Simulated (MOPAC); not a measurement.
# PM7 run of CH5GaN2 (SMILES [H]/N=[C](/N)[GaH2])

Aim: the vertical ionisation energy of CH5GaN2 at PM7, from 2 runs. 

The results are computed with MOPAC 23.2.5.

## Step 1: The structure to begin with

The species is CH5GaN2 (9 atoms), meant as a singlet with charge 0. SMILES: `[H]/N=[C](/N)[GaH2]`. Geometry: optimised at PM7. This is one conformer, not always the lowest.

Bond lengths: N1–C2 1.289 Å, C2–N3 1.412 Å, C2–Ga4 2.029 Å, N1–H5 1.000 Å, N3–H6 1.001 Å, N3–H7 1.012 Å, Ga4–H8 1.526 Å, Ga4–H9 1.526 Å. Angles: N1–C2–N3 115.5°, N1–C2–Ga4 129.7°, N3–C2–Ga4 114.5°, C2–N1–H5 122.2°, C2–N3–H6 117.4°, C2–N3–H7 115.4°, C2–Ga4–H8 114.3°, C2–Ga4–H9 115.6°, H6–N3–H7 112.0°, H8–Ga4–H9 130.1°.

## Step 2: Vibrational wavenumbers at PM7

ch5gan2.mop

```
PM7 FORCE THERMO(298,398,100) AUX(PRECISION=6) T=10M THREADS=1
CH5GaN2

N -0.282421 1 0.687386 1 -1.564835 1
C 0.075724 1 0.266038 1 -0.400857 1
N 1.354757 1 0.680783 1 0.029018 1
Ga -0.845273 1 -1.046567 1 0.841615 1
H -1.102104 1 0.348410 1 -2.025559 1
H 1.447181 1 0.974700 1 0.981119 1
H 1.849335 1 1.293670 1 -0.606331 1
H -1.395431 1 -2.288473 1 0.146168 1
H -0.898084 1 -0.638811 1 2.310999 1
```

Launch:

```console
$ mopac ch5gan2.mop
```

ch5gan2.out (excerpt; [...] marks lines left out):

```text
MOPAC v23.2.5
PM7 CALCULATION RESULTS
[...]
           Empirical Formula: C H5 N2 Ga  =     9 atoms
      MOLECULAR POINT GROUP   :   C1
[...]
 DIPOLE           X         Y         Z       TOTAL
 POINT-CHG.     3.415    -2.544     0.385     4.276
 HYBRID        -0.566     0.342     0.524     0.843
 SUM            2.849    -2.203     0.908     3.714
          GRADIENT NORM =   0.01735
[...]
          ZERO POINT ENERGY      37.417 KCAL/MOL
[...]
 FREQUENCY           106.79         Ga4 -- H 8         +40.4% (269.8%)      0.0%
[...]
 FREQUENCY           229.67         C 2 -- N 3         +23.1% (287.3%)      0.1%
[...]
 FREQUENCY          2543.44         Ga4 -- H 9         +50.6% ( 70.3%)     99.6%
[...]
 FREQUENCY          2777.43         N 3 -- H 7         +84.9% ( 93.9%)     99.6%
[...]
 FREQUENCY          2817.10         N 1 -- H 5         +98.9% ( 99.8%)     99.0%
[...]
 FREQUENCY          2825.44         N 3 -- H 6         +87.0% ( 92.7%)     99.3%
[...]
   TEMP. (K)   PARTITION FUNCTION   H.O.F.    ENTHALPY  HEAT CAPACITY ENTROPY
                                   KCAL/MOL   CAL/MOLE    CAL/K/MOL  CAL/K/MOL
 298.00  VIB.     0.8933D+01                  1960.2982    14.3096    10.9297
         ROT.     0.1116D+06                   888.2803     2.9808    26.0776
         INT.     0.9970D+06                  2848.5786    17.2904    37.0073
         TRA.     0.1189D+28                  1480.4672     4.9680    40.1272
         TOT.                       27.316    4329.0457    22.2584    77.1344
 298.00  VIB.     0.8933D+01                  1960.2982    14.3096    10.9297
         ROT.     0.1116D+06                   888.2803     2.9808    26.0776
[...]
           FORCE CONSTANT IN CARTESIAN COORDINATES (Millidynes/A)
    ATOM   CHEMICAL       X               Y               Z
   NUMBER   SYMBOL  FORCE CONSTANT  FORCE CONSTANT  FORCE CONSTANT
      1       N       13.220378        4.558797        0.820058
      2       C       13.932718        8.241974        1.661762
      3       N        7.080576        8.546719        2.390832
      4      Ga        3.978951        3.665537        3.792655
      5       H        2.149600        2.937421        0.410453
      6       H        3.051545        1.175089        1.494524
      7       H        2.114987        3.321835        0.379813
      8       H        0.392248        1.734628        1.925879
      9       H        2.287027        0.182858        1.583612
[...]
 * JOB ENDED NORMALLY *
[...]
```

Run time: 0.08 s. Hardware: 1 thread of Intel Xeon 6975P-C (Granite Rapids), shared host.

## Step 3: The doublet cation: a single-point energy at PM7

run.mop

```
PM7 CHARGE=1 1SCF UHF DISP DOUBLET AUX(PRECISION=6) T=10M THREADS=1
CH5GaN2 charge 1

N -0.282421 1 0.687386 1 -1.564835 1
C 0.075724 1 0.266038 1 -0.400857 1
N 1.354757 1 0.680783 1 0.029018 1
Ga -0.845273 1 -1.046567 1 0.841615 1
H -1.102104 1 0.348410 1 -2.025559 1
H 1.447181 1 0.974700 1 0.981119 1
H 1.849335 1 1.293670 1 -0.606331 1
H -1.395431 1 -2.288473 1 0.146168 1
H -0.898084 1 -0.638811 1 2.310999 1
```

Launch:

```console
$ mopac run.mop
```

run.out (excerpt; [...] marks lines left out):

```text
MOPAC v23.2.5
PM7 CALCULATION RESULTS
[...]
           Empirical Formula: C H5 N2 Ga  =     9 atoms
      MOLECULAR POINT GROUP   :   C1
[...]
     SCF FIELD WAS ACHIEVED
[...]
                              SUM =        223.82671 KCAL/MOL = FINAL HEAT OF FORMATION
          TOTAL ENERGY            =       -613.30657 EV
          ELECTRONIC ENERGY       =      -1843.79380 EV
          CORE-CORE REPULSION     =       1230.48723 EV
          COSMO AREA              =        113.37 SQUARE ANGSTROMS
          COSMO VOLUME            =         97.74 CUBIC ANGSTROMS
          IONIZATION POTENTIAL    =         15.346697 EV
          ALPHA SOMO LUMO (EV)    =        -15.685 -5.224
          BETA  SOMO LUMO (EV)    =        -15.347 -7.945
          NO. OF ALPHA ELECTRONS  =         11
          NO. OF BETA  ELECTRONS  =         10
          MOLECULAR WEIGHT        =        114.7989         POINT GROUP:  C1
[...]
              NET ATOMIC CHARGES AND DIPOLE CONTRIBUTIONS
  ATOM NO.   TYPE          CHARGE      No. of ELECS.   s-Pop       p-Pop
    1          N          -0.241916        5.2419     1.63874     3.60318
    2          C           0.173784        3.8262     1.23983     2.58638
    3          N          -0.525523        5.5255     1.56979     3.95574
    4         Ga           0.410246        2.5898     1.22670     1.36306
    5          H           0.338008        0.6620     0.66199
    6          H           0.315247        0.6848     0.68475
    7          H           0.321393        0.6786     0.67861
    8          H           0.102217        0.8978     0.89778
    9          H           0.106545        0.8935     0.89345
 DIPOLE           X         Y         Z       TOTAL
 POINT-CHG.    -0.778     0.362     0.196     0.880
 HYBRID         0.668     1.281    -1.059     1.791
 SUM           -0.110     1.643    -0.863     1.859
[...]
                    (S**2)  =    0.787748
[...]
 * JOB ENDED NORMALLY *
[...]
```

Wall time 0.04 s (1 thread of Intel Xeon 6975P-C (Granite Rapids), shared host).

## Step 4: Outcome

Level: PM7.

| quantity | value |
| --- | --- |
| run 2, PM7: heat of formation | 27.3 kcal/mol |
| run 2, PM7: lowest harmonic wavenumber | 107 cm⁻¹ |
| run 2, PM7: highest harmonic wavenumber | 2825 cm⁻¹ |
| run 2, PM7: zero-point energy | 156.6 kJ/mol |
| doublet cation: total energy | -22.53860 Eh |
| doublet cation: HOMO energy (over α and β) | -15.35 eV |
| doublet cation: LUMO energy (over α and β) | -7.95 eV |
| doublet cation: dispersion energy | -1.21 kJ/mol |
| doublet cation: heat of formation | 223.8 kcal/mol |
| doublet cation: ⟨S²⟩ | 0.788 |
| vertical ionisation energy (to the doublet cation) | 8.521 eV |

**Reading.** The vertical ionisation energy comes to 8.52 eV (197 kcal/mol). All 21 modes (run 2, PM7) are real, so the shape is a minimum at this level.
